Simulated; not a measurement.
Predict the output of the script below (unnamed code through its Python package).

Script `run_bde.py`:
```python
"""Cost of removing each kind of hydrogen from CH4BCl2O(-), fragments frozen."""

import dft as az

SETTINGS = {
    "basis": "def2-SVP",
    "functional": "b3lyp",
}


def energy_of(molecule, charge=0, unpaired=0):
    calc = (
        molecule.calculation()
        .basis(gaussian=SETTINGS["basis"])
        .functional(SETTINGS["functional"])
    )
    if charge:
        calc = calc.charge(charge)
    if unpaired:
        calc = calc.spin("collinear", total=unpaired)
    report = calc.run(threads=1).report
    if report["published_state_doubts"]:
        print("  doubts:", report["published_state_doubts"])
    return report["free_energy_ev"]

GEOMETRY = """
O    -1.08130    1.24990   -0.19140
B    -0.53350    0.04410    0.46110
Cl   -1.72100   -1.37440    0.27610
C     0.88850   -0.34580   -0.17600
Cl    2.07170    0.95300    0.11430
H    -1.27420    0.99620   -1.13030
H    -0.39420    0.26460    1.62420
H     1.26080   -1.28110    0.29150
H     0.78330   -0.50640   -1.26940
"""

def without(molecule, index):
    rest = az.Crystal.molecule()
    for i, site in enumerate(molecule.cartesian_sites):
        if i != index:
            rest = rest.atom(site.symbol, site.position_ang)
    return rest


def main() -> None:
    geometry = az.Crystal.molecule()
    for line in GEOMETRY.strip().splitlines():
        symbol, *xyz = line.split()
        geometry = geometry.atom(symbol, [float(v) for v in xyz])

    whole = energy_of(geometry, -1)
    hydrogen = energy_of(az.Crystal.molecule().atom("H", (0, 0, 0)), 0, 1)
    print(f"E(molecule) = {whole:.5f} eV, E(H) = {hydrogen:.5f} eV")
    for index in [5, 6, 8]:
        radical = energy_of(without(geometry, index), -1, 1)
        print(f"H{index}: homolysis {23.060548 * (radical + hydrogen - whole):.1f} kcal/mol")


if __name__ == "__main__":
    main()
```

Running `python run_bde.py` prints:
```text
E(molecule) = -28864.46074 eV, E(H) = -13.63995 eV
H5: homolysis 104.1 kcal/mol
H6: homolysis 104.9 kcal/mol
H8: homolysis 104.6 kcal/mol
```

Total energies depend on the basis set; only differences at equal settings carry meaning. The geometry is a force-field or estimated start, not a minimum of this method, and the basis set is short of its limit. All parts are taken at fixed geometry, without zero-point energy. b3lyp holds the VWN-RPA fit, as in Gaussian; the form of ORCA and Turbomole is b3lyp5. Anions want diffuse functions, which this basis lacks. Finished in 27 s on 1 thread of Arm Neoverse V1, on a shared host, peak memory 0.33 GiB.
